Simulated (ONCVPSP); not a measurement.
# Cu: generating and testing an ONCV potential

Task: generate the file, and judge it by its errors in other configurations, its logarithmic derivatives, its ghosts and its cutoff.

Method: ONCVPSP 4.0.1.1 (patched build), PBEsol, scalar-relativistic.

**1. Starting point**

Typed settings, in words:

```
element                 : copper (Cu, Z = 29)
type                    : optimised norm-conserving Vanderbilt (ONCV)
frozen core             : [Ne]
valence charge          : 19
reference configuration : 3s2 3p6 3d10 4s1
partial waves           : 3s+4s: rc 1.30 bohr, ncon 3, nbas 7, qcut 7.3 1/bohr, 2 projectors; 3p: rc 0.70 bohr, ncon 4, nbas 8, qcut 13.7 1/bohr, 2 projectors, debl 1.7 Ha; 3d: rc 0.95 bohr, ncon 4, nbas 9, qcut 19.1 1/bohr, 1 projector
local potential         : polynomial inside 0.45 bohr (lpopt 5, dvloc0 6 Ha)
core correction         : Teter function, fcfact 2.5, rcfact 1.4
```

The outer shells as boxes (Hund's rule for the drawing; the calculation is spin-unpolarised):

```
[Ne] core
3s [↑↓]
3p [↑↓][↑↓][↑↓]
3d [↑↓][↑↓][↑↓][↑↓][↑↓]
4s [↑ ]
```

The nodes and maxima of the atom's own shells, from an earlier all-electron run, set the scale for the radii.

All-electron outer shells of the reference configuration (PBEsol, scalar-relativistic, ld1.x):

```json
{"shell": "2p", "level (eV)": "-916.42", "outermost node (bohr)": "–", "outermost maximum (bohr)": "0.16"}
{"shell": "3s", "level (eV)": "-114.40", "outermost node (bohr)": "0.29", "outermost maximum (bohr)": "0.61"}
{"shell": "3p", "level (eV)": "-72.00", "outermost node (bohr)": "0.26", "outermost maximum (bohr)": "0.62"}
{"shell": "3d", "level (eV)": "-5.06", "outermost node (bohr)": "–", "outermost maximum (bohr)": "0.60"}
{"shell": "4s", "level (eV)": "-4.61", "outermost node (bohr)": "0.89", "outermost maximum (bohr)": "2.27"}
{"shell": "4p", "level (eV)": "-0.64", "outermost node (bohr)": "0.98", "outermost maximum (bohr)": "3.56"}
```

**2. Generating the potential**

Cu.dat

```
# ATOM AND REFERENCE CONFIGURATION
# atsym  z   nc   nv     iexc    psfile
  Cu 29.00    3    4  -116133      upf
#
#   n    l    f
    1    0    2.00
    2    0    2.00
    2    1    6.00
    3    0    2.00
    3    1    6.00
    3    2   10.00
    4    0    1.00
#
# PSEUDOPOTENTIAL AND OPTIMIZATION
# lmax
    2
#
#   l,   rc,      ep,       ncon, nbas, qcut
    0    1.30    0.00    3    7    7.30
    1    0.70    0.00    4    8   13.70
    2    0.95    0.00    4    9   19.10
#
# LOCAL POTENTIAL
# lloc, lpopt,  rc(5),   dvloc0
    4    5    0.45    6.00
#
# VANDERBILT-KLEINMAN-BYLANDER PROJECTORs
# l, nproj, debl
    0    2    1.10
    1    2    1.70
    2    1    0.40
#
# MODEL CORE CHARGE
# icmod, fcfact, rcfact
    3    2.50    1.40
#
# LOG DERIVATIVE ANALYSIS
# epsh1, epsh2, depsh
   -6.00    5.00    0.04
#
# OUTPUT GRID
# rlmax, drl
    6.00    0.01
#
# TEST CONFIGURATIONS
# ncnf
    4
# nvcnf
#   n    l    f
    4
    3    0    2.00
    3    1    6.00
    3    2   10.00
    4    0    0.00
#
    4
    3    0    2.00
    3    1    6.00
    3    2    9.00
    4    0    0.00
#
    4
    3    0    2.00
    3    1    6.00
    3    2    8.00
    4    0    0.00
#
    5
    3    0    2.00
    3    1    6.00
    3    2    9.00
    4    0    1.00
    4    1    1.00
#
```

Run with:

```bash
$ oncvpsp.x < Cu.dat > Cu.out
```

Output in Cu.out (without the consistency checks and plot data):

```text
ONCVPSP  (Optimized Norm-Conservinng Vanderbilt PSeudopotential)
scalar-relativistic version 4.0.1.1, modified

#   n    l    f        energy (Ha)
    1    0    2.00    -3.2497347E+02
    2    0    2.00    -3.9007500E+01
    2    1    6.00    -3.3677990E+01
    3    0    2.00    -4.2042910E+00
    3    1    6.00    -2.6459231E+00
    3    2   10.00    -1.8594224E-01
    4    0    1.00    -1.6936025E-01

Reference configufation results
  iterations    41
  all-electron total energy (Ha)   -1.65349048D+03

Begin loop to  construct optimized pseudo wave functions
and semi-local pseudopoentials for all angular momenta

Calculating optimized projector #   1

 for l=   0

    Fraction of norm inside rc  0.968664
    Optimizing pswf for qcut=   7.29 a_B^-1,  ecut=  26.55 Ha
    Residual kinetic energy error=  5.23D-06 Ha

    Energy error per electron        Cutoff
         Ha          eV             Ha
         0.01000     0.27211       13.16
         0.00100     0.02721       17.06
         0.00010     0.00272       20.16
         0.00001     0.00027       23.66

Calculating optimized projector #   2

 for l=   0

    Fraction of norm inside rc  0.042489
    Optimizing pswf for qcut=   7.29 a_B^-1,  ecut=  26.55 Ha
    Residual kinetic energy error=  2.37D-05 Ha

    Energy error per electron        Cutoff
         Ha          eV             Ha
         0.01000     0.27211        8.72
         0.00100     0.02721       12.50
         0.00010     0.00272       16.43
         0.00001     0.00027       45.54

WARNING wellstate: negative energy specified for n= 4 l=  1
WARNING scattering state with energy  0.25000000
WARNING will be used for the first projector

   Wellstate for l =  1  n =  4
     eigenvalue =   0.2500
     asymptotic potential =   0.7500
     half-point radius =  3.6416

Calculating optimized projector #   1

 for l=   1

    Fraction of norm inside rc  0.487112
    Optimizing pswf for qcut=  13.69 a_B^-1,  ecut=  93.76 Ha
    Residual kinetic energy error=  3.50D-04 Ha

    Energy error per electron        Cutoff
         Ha          eV             Ha
         0.01000     0.27211       35.78
         0.00100     0.02721       81.92
         0.00010     0.00272      212.19
         0.00001     0.00027      404.53

Calculating optimized projector #   2

 for l=   1

    Fraction of norm inside rc  0.027680
    Optimizing pswf for qcut=  13.69 a_B^-1,  ecut=  93.76 Ha
    Residual kinetic energy error=  3.14D-05 Ha

    Energy error per electron        Cutoff
         Ha          eV             Ha
         0.01000     0.27211       24.40
         0.00100     0.02721       35.26
         0.00010     0.00272       79.65
         0.00001     0.00027      227.97

Calculating optimized projector #   1

 for l=   2

    Fraction of norm inside rc  0.562275
    Optimizing pswf for qcut=  19.08 a_B^-1,  ecut= 182.12 Ha
    Residual kinetic energy error=  1.77D-05 Ha

    Energy error per electron        Cutoff
         Ha          eV             Ha
         0.01000     0.27211      102.02
         0.00100     0.02721      124.81
         0.00010     0.00272      144.90
         0.00001     0.00027      554.29

Construct Vanderbilt / Kleinmman-Bylander projectors

B matrix Hermiticity error, ll=   0
   1   2    4.1969E-04

  Orthonormal projector coefficients  2.8426E+01  2.1872E+00

B matrix Hermiticity error, ll=   1
   1   2    3.5084E-04

  Orthonormal projector coefficients  2.2915E+01  3.9645E+00

Model core correction analysis
  based on d2Exc/dn_idn_j

d2excae - all-electron derivatives

   -4.240909D-02   -3.944669D-02   -2.751166D-02   -1.532318D-03
   -3.944685D-02   -3.792420D-02   -2.718616D-02   -1.868360D-03
   -2.751200D-02   -2.718637D-02   -2.463616D-02   -7.531538D-03
   -1.532249D-03   -1.868159D-03   -7.528075D-03   -3.748604D-02

d2excps - pseudofunction derivatives with no core correction

   -5.394466D-02   -4.034370D-02   -3.065934D-02   -2.266068D-03
   -4.034462D-02   -3.947946D-02   -3.028861D-02   -1.873116D-03
   -3.066008D-02   -3.028881D-02   -2.646409D-02   -7.627546D-03
   -2.266510D-03   -1.872910D-03   -7.624086D-03   -3.752400D-02

rms 2nd derivative error    3.359748E-03

rmatch, rhocmatch    0.3437   88.4503

Teter function model core charge with specified parameters

d2excps - pseudofunction derivatives with core correction

   -4.169751D-02   -3.769169D-02   -2.879171D-02   -1.618113D-03
   -3.769163D-02   -3.824230D-02   -2.919016D-02   -1.741276D-03
   -2.879187D-02   -2.919036D-02   -2.548202D-02   -7.539083D-03
   -1.618035D-03   -1.741068D-03   -7.535621D-03   -3.748964D-02

rms 2nd derivative error    1.085116E-03

Pseudoatom total energy -197.504239

Diagnostic tests using Vanderbilt-Kleinman-Bylander pseudopotentials
  1 or more projectors used as specified by nproj input data

   l    rcore       rmatch      e in        delta e   norm test  slope test

   0   1.3049077   1.3445275  -4.2042910   0.0000192   1.0002407   1.0002173
   0   1.3049077   1.3445275  -0.1693602   0.0000091   1.0000720   1.0000225

   1   0.7004704   0.7217382  -2.6459231  -0.0000888   1.0002257   1.0003527
   1   0.7004704   0.7217382   0.2500000   0.0000709   1.0005601   1.0005601

   2   0.9503571   0.9792120  -0.1859422   0.0000040   1.0000039   1.0000084

 Testing for bound ghosts
   n   l    E NL Schr. Eq   E Basis Diag.   E Cutoff

   1   0       -4.204272       -4.204244    111.89
   2   0       -0.169351       -0.030359    111.89

   2   1       -2.646012       -2.627870    614.58

   3   2       -0.185938       -0.153629    380.95

 Testing for highly-localized positive-energy ghosts
       l    <radius>/rc     E Basis Diag.   E Cutoff

       0        0.458402        5.325800    111.89  WARNING - GHOST(+)

Test configuration 0

   n   l     f        eae           eps        diff
   1   0  2.0000 -324.97347039
   2   0  2.0000  -39.00749990
   2   1  6.0000  -33.67798976
   3   0  2.0000   -4.20429104   -4.20427189    1.92D-05
   3   1  6.0000   -2.64592314   -2.64601197   -8.88D-05
   3   2 10.0000   -0.18594224   -0.18593829    3.95D-06
   4   0  1.0000   -0.16936025   -0.16935111    9.14D-06

    Total energies and differences
      AE_ref= -1.65349048D+03  AE_tst= -1.65349048D+03  dif=  0.00D+00
      PS_ref= -1.97504239D+02  PS_tst= -1.97504239D+02  dif= -2.61D-12
      PSP excitation error=  2.61D-12

Test configuration 1

   n   l     f        eae           eps        diff
   1   0  2.0000 -325.28907822
   2   0  2.0000  -39.31314948
   2   1  6.0000  -33.98450218
   3   0  2.0000   -4.51954537   -4.51875077    7.95D-04
   3   1  6.0000   -2.96243084   -2.96215633    2.75D-04
   3   2 10.0000   -0.50135177   -0.50133883    1.29D-05

    Total energies and differences
      AE_ref= -1.65349048D+03  AE_tst= -1.65319260D+03  dif=  2.98D-01
      PS_ref= -1.97504239D+02  PS_tst= -1.97206421D+02  dif=  2.98D-01
      PSP excitation error=  5.98D-05

Test configuration 2

   n   l     f        eae           eps        diff
   1   0  2.0000 -325.91458699
   2   0  2.0000  -39.95090070
   2   1  6.0000  -34.62084051
   3   0  2.0000   -5.14282741   -5.14356477   -7.37D-04
   3   1  6.0000   -3.58067272   -3.58098408   -3.11D-04
   3   2  9.0000   -1.08797326   -1.08810483   -1.32D-04

    Total energies and differences
      AE_ref= -1.65349048D+03  AE_tst= -1.65240935D+03  dif=  1.08D+00
      PS_ref= -1.97504239D+02  PS_tst= -1.96423057D+02  dif=  1.08D+00
      PSP excitation error= -4.87D-05

Test configuration 3

psatom: WARNING lschvkbb convergence error n,l,iter=   3   2   3
ea(ii),et,emin,emax -1.859383E-01 -2.045321E-01 -2.045321E-01 -2.045321E-01
run_config: WARNING for fully non-local PS atom, stg. 1
 WARNING no output for configuration 4

Test configuration 4

   n   l     f        eae           eps        diff
   1   0  2.0000 -325.24255303
   2   0  2.0000  -39.29375499
   2   1  6.0000  -33.96235990
   3   0  2.0000   -4.47626538   -4.47765099   -1.39D-03
   3   1  6.0000   -2.91337700   -2.91399740   -6.20D-04
   3   2  9.0000   -0.42641368   -0.42634635    6.73D-05
   4   0  1.0000   -0.26285469   -0.26288724   -3.25D-05
   4   1  1.0000   -0.07730706   -0.07730662    4.46D-07

    Total energies and differences
      AE_ref= -1.65349048D+03  AE_tst= -1.65323819D+03  dif=  2.52D-01
      PS_ref= -1.97504239D+02  PS_tst= -1.97252013D+02  dif=  2.52D-01
      PSP excitation error=  5.83D-05
```

Wall time 5.8 s (1 thread of Neoverse-N1, shared host).

The projector energies used in the p channel were -2.646, 0.250 Ha; the program set a typed value aside.

All-electron and pseudo partial waves u(r) = r·R(r), from the program's wave files:

| r (bohr) | 3s AE | 3s PS | 3p AE | 3p PS |
| --- | --- | --- | --- | --- |
| 0.065 | 0.0362 | 0.2179 | -0.4465 | 0.0338 |
| 0.130 | -0.6284 | 0.4273 | -0.6518 | 0.1304 |
| 0.195 | -0.6324 | 0.6205 | -0.4229 | 0.2811 |
| 0.260 | -0.2224 | 0.7908 | -0.0007 | 0.4718 |
| 0.325 | 0.2901 | 0.9330 | 0.4300 | 0.6806 |
| 0.390 | 0.7351 | 1.0437 | 0.7812 | 0.8808 |
| 0.455 | 1.0521 | 1.1212 | 1.0269 | 1.0502 |
| 0.520 | 1.2384 | 1.1654 | 1.1726 | 1.1721 |
| 0.585 | 1.3155 | 1.1777 | 1.2358 | 1.2341 |
| 0.650 | 1.3126 | 1.1613 | 1.2382 | 1.2378 |
| 0.715 | 1.2562 | 1.1203 | 1.1986 | 1.1984 |
| 0.780 | 1.1673 | 1.0595 | 1.1322 | 1.1320 |
| 0.845 | 1.0616 | 0.9841 | 1.0505 | 1.0503 |
| 0.910 | 0.9500 | 0.8993 | 0.9616 | 0.9614 |
| 0.975 | 0.8397 | 0.8097 | 0.8712 | 0.8710 |
| 1.040 | 0.7350 | 0.7195 | 0.7830 | 0.7828 |
| 1.105 | 0.6384 | 0.6317 | 0.6992 | 0.6990 |
| 1.170 | 0.5510 | 0.5489 | 0.6212 | 0.6210 |
| 1.235 | 0.4731 | 0.4727 | 0.5495 | 0.5494 |
| 1.300 | 0.4046 | 0.4045 | 0.4845 | 0.4844 |
| 1.365 | 0.3447 | 0.3446 | 0.4260 | 0.4259 |
| 1.430 | 0.2928 | 0.2928 | 0.3737 | 0.3736 |
| 1.495 | 0.2481 | 0.2481 | 0.3271 | 0.3271 |
| 1.560 | 0.2098 | 0.2098 | 0.2859 | 0.2859 |
| 1.625 | 0.1771 | 0.1770 | 0.2495 | 0.2494 |
| 1.690 | 0.1492 | 0.1491 | 0.2175 | 0.2174 |

Densities times 4π (e/bohr³); a dash where the program caps the true core:

| r (bohr) | pseudo valence | true core | model core |
| --- | --- | --- | --- |
| 0.065 | 24.98 | – | 208.7 |
| 0.195 | 46.33 | – | 130.5 |
| 0.325 | 83.43 | 122.2 | 48.64 |
| 0.455 | 88.37 | 12.49 | 9.498 |
| 0.585 | 64.76 | 1.176 | 0.662 |
| 0.715 | 39.73 | 0.1082 | 0.0004009 |
| 0.845 | 23.03 | 0.009937 | 0.003254 |
| 0.975 | 13.12 | 0.0009251 | 1.673e-05 |
| 1.105 | 7.526 | 8.776e-05 | 0.0001323 |
| 1.235 | 4.425 | 8.357e-06 | 7.017e-06 |
| 1.365 | 2.703 | 8.476e-07 | 1.058e-05 |
| 1.495 | 1.724 | 1e-07 | 0 |
| 1.625 | 1.148 | 0 | 0 |

**3. The configuration tests of the same run**

1 test gave no usable energy difference (3s2 3p6 3d8 4s0).

Energies count from the reference configuration 3s2 3p6 3d10 4s1; the error is all-electron less pseudo.

| valence configuration | charge | ΔE all-electron (eV) | error AE − PS (meV) |
| --- | --- | --- | --- |
| 3s2 3p6 3d10 4s0 | +1 | 8.106 | +1.6 |
| 3s2 3p6 3d9 4s0 | +2 | 29.419 | -1.3 |
| 3s2 3p6 3d9 4s1 4p1 | 0 | 6.865 | +1.6 |

**4. Does it scatter like the atom?**

Taken from the files of the generation run. The phase is arctan(r·R′/R) of the radial function R, unwrapped, with energies in Ha. A pole is an energy at which the radial function vanishes at the test radius. The pseudo phase is shifted by a multiple of π to meet the all-electron one at the reference energy. Levels narrower than the energy grid can be missing from the poles. The last column is the largest difference on the grid between −0.5 and +0.5 Ha.

```tsv
channel	radius (bohr)	reference (Ha)	poles AE	poles PS	window around the reference with phases within 0.05 rad (Ha)	largest difference near zero (rad)
s	1.32	-0.17	-3.80	-3.80	below 4.4	0.000
p	0.71	-2.65	none	none	the whole range	0.000
d	0.96	-0.19	2.38	2.42	the whole range	0.001
```

Phases (rad) along the scan:

| E (Ha) | d AE | d PS | p AE | p PS |
| --- | --- | --- | --- | --- |
| -5.96 | 1.113 | 1.114 | -0.167 | -0.167 |
| -5.40 | 1.073 | 1.074 | -0.341 | -0.341 |
| -4.84 | 1.022 | 1.024 | -0.505 | -0.505 |
| -4.28 | 0.955 | 0.957 | -0.653 | -0.653 |
| -3.72 | 0.863 | 0.866 | -0.781 | -0.781 |
| -3.16 | 0.732 | 0.735 | -0.890 | -0.890 |
| -2.60 | 0.533 | 0.537 | -0.983 | -0.983 |
| -2.04 | 0.228 | 0.232 | -1.061 | -1.061 |
| -1.48 | -0.193 | -0.191 | -1.127 | -1.127 |
| -0.92 | -0.629 | -0.629 | -1.184 | -1.184 |
| -0.36 | -0.960 | -0.960 | -1.232 | -1.232 |
| 0.20 | -1.179 | -1.179 | -1.275 | -1.275 |
| 0.76 | -1.326 | -1.325 | -1.312 | -1.312 |
| 1.32 | -1.431 | -1.430 | -1.345 | -1.345 |
| 1.88 | -1.512 | -1.509 | -1.374 | -1.374 |
| 2.44 | -1.578 | -1.573 | -1.400 | -1.400 |
| 3.00 | -1.635 | -1.629 | -1.424 | -1.424 |
| 3.56 | -1.689 | -1.680 | -1.446 | -1.446 |
| 4.12 | -1.742 | -1.729 | -1.466 | -1.466 |
| 4.68 | -1.796 | -1.779 | -1.485 | -1.485 |

**5. Plane-wave cutoff and ghosts**

Read off the output, the cutoffs (Ha) at which the residual kinetic energy of the hardest occupied pseudo-wave falls to 1 and 0.1 mHa per electron: 125 Ha and 212 Ha.

The program's own ghost test: no bound ghost flagged; GHOST(+) flagged for s at 144.9 eV.

Cutoff (Ha) at which the first wave of each channel reaches a given error (Ha per electron):

| error | s | p | d |
| --- | --- | --- | --- |
| 1.0e-02 | 13.2 | 35.8 | 102.0 |
| 3.2e-03 | 15.3 | 68.7 | 114.4 |
| 1.0e-03 | 17.1 | 81.9 | 124.8 |
| 3.2e-04 | 18.6 | 95.5 | 135.0 |
| 1.0e-04 | 20.2 | 212.2 | 144.9 |
| 3.2e-05 | 21.9 | 362.5 | 158.0 |
| 1.0e-05 | 23.7 | 404.5 | 554.3 |

**6. Outcome**

| quantity | value |
| --- | --- |
| cutoffs for 1 and 0.1 mHa per electron, occupied waves | 125 Ha and 212 Ha |
| bound ghosts | none found |
| GHOST(+) flags | s at 145 eV |
| largest test error (AE − PS) | +1.6 meV, for 3s2 3p6 3d10 4s0 (1 test unsolved) |
| largest phase difference near zero energy, channels read | 0.001 rad |
| rms error of d²Exc/dn², without and with the model core | 3.36 and 1.09 mHa |
| projector energies reset by the program | p: -2.646, 0.250 Ha |

The worst unpolarised test, 3s2 3p6 3d10 4s0, is off by 1.6 meV on 8.1 eV; by total energies transferability rates as very good where solved. Of the tests 1 gave no usable energy difference, which is a warning in itself. By its cutoff, 125 Ha for the looser tolerance, it is very hard. At the looser tolerance the 3d wave is the slowest; 3p needs 82 Ha. It is free of bound ghosts as far as tested. Near zero energy the phases of the channels with partial waves agree within 0.001 rad. The program also flags highly localised states, GHOST(+) (s). All of this concerns the isolated atom, not yet a solid.
